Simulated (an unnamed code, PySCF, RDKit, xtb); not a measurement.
# C5H7NO2Si: which of the isomers drawn lies lowest?

Which of a sample of isomers of C5H7NO2Si is the most stable in the gas at 298.15 K, and what are its properties? The sample is small against all isomers, and the most stable one of this formula need not be in it.

Plan: many cheap relaxations first (GFN2-xTB), then density-functional screening, relaxation at B3LYP/def2-SVP, vibrations (at GFN2-xTB) and a final energy. The numbers are computed, not measured.

## Step 1: Candidates

Isomers were taken from a list of plausible structures; this is a sample, not all of them. That gives 14 candidates.

```tsv
label	SMILES	spin
c142	C/C=C(/C#N)O[SiH2]C=O	singlet
c240	C=NC1=C(OC=O)C[SiH2]1	singlet
c272	C=CC(=O)OC[SiH2]C#N	singlet
c313	C=N[C@@H]([SiH3])C(=C=O)C=O	singlet
c370	CC(=O)c1cc([SiH3])no1	singlet
c507	C=C[C@@H]1O[SiH2]O[C@@H]1C#N	singlet
c640	C=C[C@H](C=O)O[SiH2]C#N	singlet
c707	C=CC(=O)[C@H](C#N)O[SiH3]	singlet
c744	O=CNC1=C[Si@H](O)C=C1	singlet
c821	N#C[C@@H]1C[C@H](C=O)[SiH2]O1	singlet
c844	O=C(O[SiH3])c1cc[nH]c1	singlet
c869	C=C(O[SiH3])c1cnco1	singlet
c892	O[SiH2]Oc1ccccn1	singlet
c928	C[Si@@H]1OCC=C(C#N)O1	singlet
```

Candidates are built by distance geometry, with a force field where one applies, in up to four conformers (letters a to d).

## Step 2: Search with GFN2-xTB

All 39 starts are relaxed the same way. One of them, c869a (taken from a list of plausible isomers, embedded by distance geometry and MMFF94), in full:

The input, start.xyz:

```xyz
16
c869a
C     -1.278858     0.133506     0.266679
C     -0.634898    -0.372130    -0.887379
C     -1.082412    -1.588471    -1.429091
C     -0.743750    -2.240990    -2.624238
C     -2.065702    -3.529086    -1.695873
N     -1.360539    -3.433226    -2.786226
O      0.283720     0.350732    -1.595549
O     -1.965332    -2.499008    -0.813539
Si     1.821634     0.522876    -0.956238
H     -0.967321     1.077082     0.660488
H     -2.051638    -0.409299     0.769628
H      2.398902    -0.790362    -0.642095
H      2.662252     1.246702    -1.935519
H      1.700136     1.315688     0.334840
H     -0.059692    -1.838974    -3.384859
H     -2.740490    -4.315772    -1.419701
```

Launch:

```sh
$ xtb start.xyz --gfn 2 --opt
```

Standard output (excerpt; [...] marks lines left out):

```text
* xtb version 6.7.1
[...]
          :  # basis functions                  49          :
[...]
          :  # electrons                        48          :
[...]
          :  Hamiltonian                  GFN2-xTB          :
[...]
          :  net charge                          0          :
          :  unpaired electrons                  0          :
[...]
   *** convergence criteria satisfied after 14 iterations ***
[...]
   *** GEOMETRY OPTIMIZATION CONVERGED AFTER 49 ITERATIONS ***
[...]
   *** convergence criteria satisfied after 3 iterations ***
[...]
         ::                     SUMMARY                     ::
         :::::::::::::::::::::::::::::::::::::::::::::::::::::
         :: total energy             -27.094068781734 Eh    ::
         :: gradient norm              0.000659142054 Eh/a0 ::
         :: HOMO-LUMO gap              3.490333942668 eV    ::
         ::.................................................::
         :: SCC energy               -27.415898364044 Eh    ::
         :: -> isotropic ES            0.046409014174 Eh    ::
         :: -> anisotropic ES          0.004893746837 Eh    ::
         :: -> anisotropic XC          0.009122999150 Eh    ::
         :: -> dispersion             -0.012741332576 Eh    ::
         :: repulsion energy           0.321829582310 Eh    ::
         :: add. restraining           0.000000000000 Eh    ::
         :: total charge               0.000000000000 e     ::
         :::::::::::::::::::::::::::::::::::::::::::::::::::::
[...]
        24        2.0000           -0.3912333             -10.6460 (HOMO)
        25                         -0.2629659              -7.1557 (LUMO)
[...]
          | TOTAL ENERGY              -27.094068781734 Eh   |
          | GRADIENT NORM               0.000659142054 Eh/α |
          | HOMO-LUMO GAP               3.490333942668 eV   |
           -------------------------------------------------
[...]
```

## Step 3: What the search left

39 of the 39 relaxations converged; 3 ended on a minimum already found. 36 distinct structures remain, the lowest 22 here:

```tsv
label	start	SMILES after	spin	energy (kcal/mol)
c892b	drawn	O[SiH2]Oc1ccccn1	singlet	0.0
c892a	drawn	O[SiH2]Oc1ccccn1	singlet	0.2
c892c	drawn	O[SiH2]Oc1ccccn1	singlet	2.2
c892d	drawn	O[SiH2]Oc1ccccn1	singlet	4.1
c844a	drawn	O=C(O[SiH3])c1cc[nH]c1	singlet	24.5
c844b	drawn	O=C(O[SiH3])c1cc[nH]c1	singlet	24.7
c869a	drawn	C=C(O[SiH3])c1cnco1	singlet	44.6
c928b	drawn	C[Si@@H]1OCC=C(C#N)O1	singlet	45.0
c869b	drawn	C=C(O[SiH3])c1cnco1	singlet	46.6
c507c	drawn	C=C[C@@H]1O[SiH2]O[C@@H]1C#N	singlet	50.0
c507b	drawn	C=C[C@@H]1O[SiH2]O[C@@H]1C#N	singlet	50.2
c507a	drawn	C=C[C@@H]1O[SiH2]O[C@@H]1C#N	singlet	50.2
c744b	drawn	O=CNC1=C[Si@H](O)C=C1	singlet	73.2
c744a	drawn	O=CNC1=C[Si@H](O)C=C1	singlet	73.2
c821a	drawn	N#C[C@@H]1C[C@H](C=O)[SiH2]O1	singlet	74.4
c821b	drawn	N#C[C@@H]1C[C@H](C=O)[SiH2]O1	singlet	74.5
c707b	drawn	C=CC(=O)[C@H](C#N)O[SiH3]	singlet	89.3
c707c	drawn	C=CC(=O)[C@H](C#N)O[SiH3]	singlet	90.0
c707a	drawn	C=CC(=O)[C@H](C#N)O[SiH3]	singlet	92.4
c707d	drawn	C=CC(=O)[C@H](C#N)O[SiH3]	singlet	93.0
c142b	drawn	C/C=C(/C#N)O[SiH2]C=O	singlet	100.5
c142a	drawn	C/C=C(/C#N)O[SiH2]C=O	singlet	101.2
```

## Step 4: Single points on the low minima

A choice of the minima (the low ones first, few conformers of a pattern, up to a cap) and the lowest that fell apart get a single point at r2SCAN-D4/def2-SVP on the tight-binding geometry, and one at HF/STO-3G for comparison. The lowest singlets are also tried as triplets at the same geometry (label ending in t). Within 30 kcal/mol but not screened, among others: c892c, c892d. The first, c892b:

The input, input.yaml:

```yaml
crystal:
  periodic: [false, false, false]
  atoms:
    - symbol: C
      position_ang: [0.006966, 0.924745, 1.465937]
    - symbol: C
      position_ang: [1.182311, 0.183275, 1.618280]
    - symbol: C
      position_ang: [2.387157, 0.823571, 1.414492]
    - symbol: C
      position_ang: [2.389096, 2.169128, 1.067133]
    - symbol: C
      position_ang: [1.169678, 2.808211, 0.941976]
    - symbol: "N"
      position_ang: [0.007040, 2.206323, 1.135613]
    - symbol: O
      position_ang: [-3.694727, -0.028074, 1.933924]
    - symbol: O
      position_ang: [-1.167628, 0.336279, 1.656544]
    - symbol: Si
      position_ang: [-2.623744, 1.108811, 1.507389]
    - symbol: H
      position_ang: [-3.537799, -0.950234, 1.742824]
    - symbol: H
      position_ang: [-2.776537, 2.158294, 2.496938]
    - symbol: H
      position_ang: [-2.790258, 1.517196, 0.117607]
    - symbol: H
      position_ang: [1.123967, -0.858471, 1.889902]
    - symbol: H
      position_ang: [3.316314, 0.283052, 1.524449]
    - symbol: H
      position_ang: [3.311842, 2.701170, 0.900112]
    - symbol: H
      position_ang: [1.104601, 3.854651, 0.674284]
basis:
  gaussian:
    orbitals: def2-SVP
total_charge: 0
hamiltonian:
  xc: {name: r2SCAN}
  dispersion: d4
scf:
  lower_state_search: off
```

Launch:

```sh
$ dft run input.yaml --threads 4 --pin off --max-ram 7830MiB --events-out events.jsonl --progress --plain --runs-dir runs
```

Standard output (excerpt; [...] marks lines left out):

```text
Warning: RAYON_NUM_THREADS=4 ignored (pool sized by the plan → 4); use --threads N
Functional definition: r2SCAN
  name "r2SCAN"
[...]
1850 factors; their error is unknown
[...]
mean field -18745.51555953 eV, -688.8849906461 hartree, gradient 1.6e-6 eV, S^2 0.000000; 0 other end points of the search recorded, 0 dependent functions left out
reference -18745.51557208 eV, -688.8849911073 hartree; 37, 37 occupied and 128, 128 virtual orbitals, 1850 factors
Total energy: -18745.63660248 eV, -688.8894388924 hartree
Checks for a lower state left out: stability, starts, cluster_reference, orbital_swaps, neighbouring_geometries, increment
```

Run time: 2.7 s. Hardware: 4 threads of Arm Neoverse V1, shared host; peak memory 0.23 GiB.

Relative energies in kcal/mol, each column from its lowest structure that stays in one piece:

```tsv
label	SMILES	spin	GFN2-xTB	HF/STO-3G	r2SCAN-D4/def2-SVP
c892a	O[SiH2]Oc1ccccn1	singlet	0.2	0.7	0.0
c892b	O[SiH2]Oc1ccccn1	singlet	0.0	0.0	2.1
c844b	O=C(O[SiH3])c1cc[nH]c1	singlet	24.7	19.5	25.5
c844a	O=C(O[SiH3])c1cc[nH]c1	singlet	24.5	19.6	25.6
c892at	O[SiH2]Oc1ccccn1	triplet	–	–	90.8
c844bt	O=C(O[SiH3])c1cc[nH]c1	triplet	–	–	116.1
```

## Step 5: Refinement at B3LYP/def2-SVP

3 candidates are relaxed at B3LYP/def2-SVP (chosen among the lowest in one piece, one conformer a pattern, with other spins of them). The first, c892a:

The input, input.yaml:

```yaml
crystal:
  periodic: [false, false, false]
  atoms:
    - {symbol: C, position_ang: [0.426663, 0.617535, 1.941484]}
    - {symbol: C, position_ang: [0.597257, 2.007801, 1.895945]}
    - {symbol: C, position_ang: [0.744513, 2.615424, 0.668313]}
    - {symbol: C, position_ang: [0.719509, 1.834716, -0.482626]}
    - {symbol: C, position_ang: [0.544545, 0.473789, -0.334695]}
    - {symbol: N, position_ang: [0.401382, -0.124940, 0.839479]}
    - {symbol: O, position_ang: [-0.114505, -2.459962, 2.169277]}
    - {symbol: O, position_ang: [0.288335, 0.032717, 3.121443]}
    - {symbol: Si, position_ang: [0.018329, -1.561938, 3.503593]}
    - {symbol: H, position_ang: [0.032318, -1.973284, 1.343407]}
    - {symbol: H, position_ang: [1.192416, -1.938471, 4.279096]}
    - {symbol: H, position_ang: [-1.242838, -1.533199, 4.229382]}
    - {symbol: H, position_ang: [0.608408, 2.564037, 2.819138]}
    - {symbol: H, position_ang: [0.877038, 3.685568, 0.602359]}
    - {symbol: H, position_ang: [0.832420, 2.274471, -1.460208]}
    - {symbol: H, position_ang: [0.515808, -0.188849, -1.190120]}
basis:
  gaussian:
    orbitals: def2-SVP
scf:
  lower_state_search: off
relax:
  f_tol: 0.006
hamiltonian:
  xc: {name: B3LYP}
```

Launch:

```sh
$ dft run input.yaml --threads 4 --pin off --max-ram 7830MiB --events-out events.jsonl --progress --plain --runs-dir runs
```

Standard output:

```text
Warning: RAYON_NUM_THREADS=4 ignored (pool sized by the plan → 4); use --threads N
The last accepted step is kept in runs//last_step.txt (removed where the run ends without a failure and the disk answers)
Functional definition: B3LYP
  name "B3LYP"
  parameter a0 = 0.2
  parameter ax = 0.72
  parameter ac = 0.81
  exchange = (1 - a0 - ax)*slater_x + ax*b88_x + a0*exact_x
  correlation = (1 - ac)*vwn_rpa_c + ac*lyp_c
these checks for a lower state are left out or cut short: stability, starts, cluster_reference, orbital_swaps, neighbouring_geometries, increment
1833 factors; integrals over basis functions are off by at most 4.5e-4 eV
mean field evaluation 1: about -18741.2070 eV, gradient 7.5e1 eV
mean field evaluation 2: about -18732.5649 eV, gradient 1.0e2 eV
mean field evaluation 4: about -18752.6709 eV, gradient 4.9e0 eV
mean field evaluation 8: about -18752.7669 eV, gradient 6.6e-1 eV
mean field evaluation 16: about -18752.7680 eV, gradient 1.3e-4 eV
mean field -18752.76800751 eV, -689.1515131934 hartree, gradient 3.5e-6 eV, S^2 0.000000; 0 other end points of the search recorded, 0 dependent functions left out
the calculation of the forces begins
reference -18752.76831068 eV, -689.1515243344 hartree; 37, 37 occupied and 128, 128 virtual orbitals, 1833 factors
relax step   1: F+E_penalty+E_count = -18752.76800751 eV  Δ(F+E_penalty+E_count) = +0.000e0 eV  max|allowed force component| = 1.110e0 eV/Å  Δτ_max = 0.0000 Å  (18 SCF iters, accepted)
these checks for a lower state are left out or cut short: stability, starts, cluster_reference, orbital_swaps, neighbouring_geometries, increment
1833 factors; integrals over basis functions are off by at most 4.6e-4 eV
mean field -18752.89353844 eV, -689.1561263697 hartree, gradient 2.6e-6 eV, S^2 0.000000; 0 other end points of the search recorded, 0 dependent functions left out
the calculation of the forces begins
reference -18752.89384593 eV, -689.1561376699 hartree; 37, 37 occupied and 128, 128 virtual orbitals, 1833 factors
relax step   2: F+E_penalty+E_count = -18752.89353844 eV  Δ(F+E_penalty+E_count) = -1.255e-1 eV  max|allowed force component| = 5.299e-1 eV/Å  Δτ_max = 0.1067 Å  (21 SCF iters, accepted)
these checks for a lower state are left out or cut short: stability, starts, cluster_reference, orbital_swaps, neighbouring_geometries, increment
1833 factors; integrals over basis functions are off by at most 4.7e-4 eV
mean field evaluation 32: about -18752.9134 eV, gradient 8.2e-5 eV
mean field -18752.91342568 eV, -689.1568572125 hartree, gradient 2.6e-6 eV, S^2 0.000000; 0 other end points of the search recorded, 0 dependent functions left out
the calculation of the forces begins
reference -18752.91373403 eV, -689.1568685443 hartree; 37, 37 occupied and 128, 128 virtual orbitals, 1833 factors
relax step   3: F+E_penalty+E_count = -18752.91342568 eV  Δ(F+E_penalty+E_count) = -1.989e-2 eV  max|allowed force component| = 2.148e-1 eV/Å  Δτ_max = 0.0265 Å  (22 SCF iters, accepted)
[... from here on, the SCF cycles and remarks between the steps are left out ...]
relax step   4: F+E_penalty+E_count = -18752.91689797 eV  Δ(F+E_penalty+E_count) = -3.472e-3 eV  max|allowed force component| = 1.671e-1 eV/Å  Δτ_max = 0.0228 Å  (22 SCF iters, accepted)
relax step   5: F+E_penalty+E_count = -18752.91976913 eV  Δ(F+E_penalty+E_count) = -2.871e-3 eV  max|allowed force component| = 9.132e-2 eV/Å  Δτ_max = 0.0552 Å  (21 SCF iters, accepted)
relax step   6: F+E_penalty+E_count = -18752.92046992 eV  Δ(F+E_penalty+E_count) = -7.008e-4 eV  max|allowed force component| = 5.556e-2 eV/Å  Δτ_max = 0.0439 Å  (20 SCF iters, accepted)
relax step   7: F+E_penalty+E_count = -18752.91837218 eV  Δ(F+E_penalty+E_count) = +2.098e-3 eV  max|allowed force component| = 2.079e-1 eV/Å  Δτ_max = 0.1957 Å  (19 SCF iters, rejected (line search))
relax step   8: F+E_penalty+E_count = -18752.91136157 eV  Δ(F+E_penalty+E_count) = +9.108e-3 eV  max|allowed force component| = 4.231e-1 eV/Å  Δτ_max = 0.0978 Å  (20 SCF iters, rejected (line search))
relax step   9: F+E_penalty+E_count = -18752.92162979 eV  Δ(F+E_penalty+E_count) = -1.160e-3 eV  max|allowed force component| = 3.636e-2 eV/Å  Δτ_max = 0.0477 Å  (20 SCF iters, accepted)
relax step  10: F+E_penalty+E_count = -18752.92381824 eV  Δ(F+E_penalty+E_count) = -2.188e-3 eV  max|allowed force component| = 6.521e-2 eV/Å  Δτ_max = 0.0955 Å  (20 SCF iters, accepted)
relax step  11: F+E_penalty+E_count = -18752.92147499 eV  Δ(F+E_penalty+E_count) = +2.343e-3 eV  max|allowed force component| = 2.534e-1 eV/Å  Δτ_max = 0.1464 Å  (19 SCF iters, rejected (line search))
relax step  12: F+E_penalty+E_count = -18752.92639360 eV  Δ(F+E_penalty+E_count) = -2.575e-3 eV  max|allowed force component| = 1.151e-1 eV/Å  Δτ_max = 0.0732 Å  (20 SCF iters, accepted)
relax step  13: F+E_penalty+E_count = -18752.92967514 eV  Δ(F+E_penalty+E_count) = -3.282e-3 eV  max|allowed force component| = 1.199e-1 eV/Å  Δτ_max = 0.0722 Å  (20 SCF iters, accepted)
relax step  14: F+E_penalty+E_count = -18752.93351568 eV  Δ(F+E_penalty+E_count) = -3.841e-3 eV  max|allowed force component| = 1.706e-1 eV/Å  Δτ_max = 0.1077 Å  (20 SCF iters, accepted)
relax step  15: F+E_penalty+E_count = -18752.93513886 eV  Δ(F+E_penalty+E_count) = -1.623e-3 eV  max|allowed force component| = 2.263e-1 eV/Å  Δτ_max = 0.0804 Å  (20 SCF iters, accepted)
relax step  16: F+E_penalty+E_count = -18752.93821201 eV  Δ(F+E_penalty+E_count) = -3.073e-3 eV  max|allowed force component| = 2.081e-1 eV/Å  Δτ_max = 0.0362 Å  (21 SCF iters, accepted)
relax step  17: F+E_penalty+E_count = -18752.94327877 eV  Δ(F+E_penalty+E_count) = -5.067e-3 eV  max|allowed force component| = 1.137e-1 eV/Å  Δτ_max = 0.0648 Å  (21 SCF iters, accepted)
relax step  18: F+E_penalty+E_count = -18752.94661184 eV  Δ(F+E_penalty+E_count) = -3.333e-3 eV  max|allowed force component| = 1.406e-1 eV/Å  Δτ_max = 0.0804 Å  (20 SCF iters, accepted)
relax step  19: F+E_penalty+E_count = -18752.95162186 eV  Δ(F+E_penalty+E_count) = -5.010e-3 eV  max|allowed force component| = 2.296e-1 eV/Å  Δτ_max = 0.1929 Å  (19 SCF iters, accepted)
relax step  20: F+E_penalty+E_count = -18752.94776146 eV  Δ(F+E_penalty+E_count) = +3.860e-3 eV  max|allowed force component| = 7.735e-1 eV/Å  Δτ_max = 0.0520 Å  (21 SCF iters, rejected (line search))
relax step  21: F+E_penalty+E_count = -18752.95437539 eV  Δ(F+E_penalty+E_count) = -2.754e-3 eV  max|allowed force component| = 8.356e-2 eV/Å  Δτ_max = 0.0260 Å  (22 SCF iters, accepted)
relax step  22: F+E_penalty+E_count = -18752.95492698 eV  Δ(F+E_penalty+E_count) = -5.516e-4 eV  max|allowed force component| = 6.634e-2 eV/Å  Δτ_max = 0.0483 Å  (21 SCF iters, accepted)
relax step  23: F+E_penalty+E_count = -18752.95576135 eV  Δ(F+E_penalty+E_count) = -8.344e-4 eV  max|allowed force component| = 4.917e-2 eV/Å  Δτ_max = 0.0630 Å  (20 SCF iters, accepted)
relax step  24: F+E_penalty+E_count = -18752.95595321 eV  Δ(F+E_penalty+E_count) = -1.919e-4 eV  max|allowed force component| = 2.473e-2 eV/Å  Δτ_max = 0.0109 Å  (14 SCF iters, accepted)
relax step  25: F+E_penalty+E_count = -18752.95606247 eV  Δ(F+E_penalty+E_count) = -1.093e-4 eV  max|allowed force component| = 2.219e-2 eV/Å  Δτ_max = 0.0224 Å  (22 SCF iters, accepted)
relax step  26: F+E_penalty+E_count = -18752.95610669 eV  Δ(F+E_penalty+E_count) = -4.422e-5 eV  max|allowed force component| = 7.907e-3 eV/Å  Δτ_max = 0.0043 Å  (14 SCF iters, accepted)
these checks for a lower state are left out or cut short: stability, starts, cluster_reference, orbital_swaps, neighbouring_geometries, increment
1833 factors; integrals over basis functions are off by at most 6.4e-4 eV
mean field -18752.95611158 eV, -689.1584258902 hartree, gradient 1.1e-6 eV, S^2 0.000000; 0 other end points of the search recorded, 0 dependent functions left out
the calculation of the forces begins
reference -18752.95641067 eV, -689.1584368818 hartree; 37, 37 occupied and 128, 128 virtual orbitals, 1833 factors
relax step  27: F+E_penalty+E_count = -18752.95611158 eV  Δ(F+E_penalty+E_count) = -4.882e-6 eV  max|allowed force component| = 4.413e-3 eV/Å  Δτ_max = 0.0045 Å  (14 SCF iters, accepted)
Total energy: -18752.95641067 eV, -689.1584368818 hartree
Atom 0 at     0.297965     0.690832     1.973617 Å, force    -0.000788     0.001568    -0.002704 eV/Å
Atom 1 at     0.393220     2.093071     1.883562 Å, force     0.000206    -0.000734     0.000466 eV/Å
Atom 2 at     0.714795     2.647228     0.650880 Å, force     0.001482    -0.000245    -0.000598 eV/Å
Atom 3 at     0.933205     1.805356    -0.449834 Å, force    -0.000872     0.000777     0.000320 eV/Å
Atom 4 at     0.811775     0.432474    -0.254018 Å, force     0.001419    -0.000205     0.000728 eV/Å
Atom 5 at     0.497747    -0.115425     0.928314 Å, force    -0.000049     0.000656    -0.001183 eV/Å
Atom 6 at    -0.823034    -2.384393     2.291317 Å, force     0.000920     0.000934     0.002098 eV/Å
Atom 7 at    -0.009462     0.130088     3.152813 Å, force    -0.000957     0.000020     0.004413 eV/Å
Atom 8 at     0.065700    -1.558102     3.413628 Å, force     0.000657    -0.000861    -0.001246 eV/Å
Atom 9 at    -0.564796    -2.103654     1.397812 Å, force    -0.000114    -0.000206    -0.000192 eV/Å
Atom 10 at     1.506179    -1.928350     3.416783 Å, force    -0.000582    -0.000580     0.000225 eV/Å
Atom 11 at    -0.557120    -1.755574     4.739597 Å, force    -0.000289    -0.000081    -0.001191 eV/Å
Atom 12 at     0.217373     2.699792     2.772772 Å, force    -0.000069    -0.000670    -0.000311 eV/Å
Atom 13 at     0.798444     3.731990     0.544124 Å, force    -0.000531     0.000050    -0.000101 eV/Å
Atom 14 at     1.188961     2.205427    -1.432519 Å, force    -0.000229    -0.000323     0.000046 eV/Å
Atom 15 at     0.970647    -0.265347    -1.083581 Å, force    -0.000205    -0.000101    -0.000771 eV/Å
Dipole moment:     0.238783     0.461934    -0.345836 e Å
Checks for a lower state left out: stability, starts, cluster_reference, orbital_swaps, neighbouring_geometries, increment
```

It took 89 s on 4 threads of Arm Neoverse V1, shared host; peak memory 0.48 GiB.

Energy change by step (eV): 0.0000, -0.1255, -0.1454, -0.1489, -0.1518, -0.1525, -0.1504, -0.1434, -0.1536, -0.1558, -0.1535, -0.1584, -0.1617, -0.1655, -0.1671, -0.1702, -0.1753, -0.1786, -0.1836, -0.1798, -0.1864, -0.1869, -0.1878, -0.1879, -0.1881, -0.1881, -0.1881.

After the run. Bond lengths: C1–C2 1.408 Å, C2–C3 1.389 Å, C3–C4 1.403 Å, C4–C5 1.392 Å, C1–N6 1.335 Å, C5–N6 1.340 Å, C1–O8 1.341 Å, O7–Si9 1.653 Å, O8–Si9 1.710 Å, O7–H10 0.972 Å, Si9–H11 1.487 Å, Si9–H12 1.478 Å, C2–H13 1.091 Å, C3–H14 1.093 Å, C4–H15 1.091 Å, C5–H16 1.096 Å. Some angles: C1–C2–C3 118.0°, C2–C1–N6 122.8°, C2–C1–O8 119.2°, N6–C1–O8 118.0°, C2–C3–C4 119.5°, C3–C4–C5 117.9°, C4–C5–N6 123.2°, C1–N6–C5 118.6°, C1–O8–Si9 122.5°, O7–Si9–O8 111.5°.

(Part 1 of 3 ends here.)
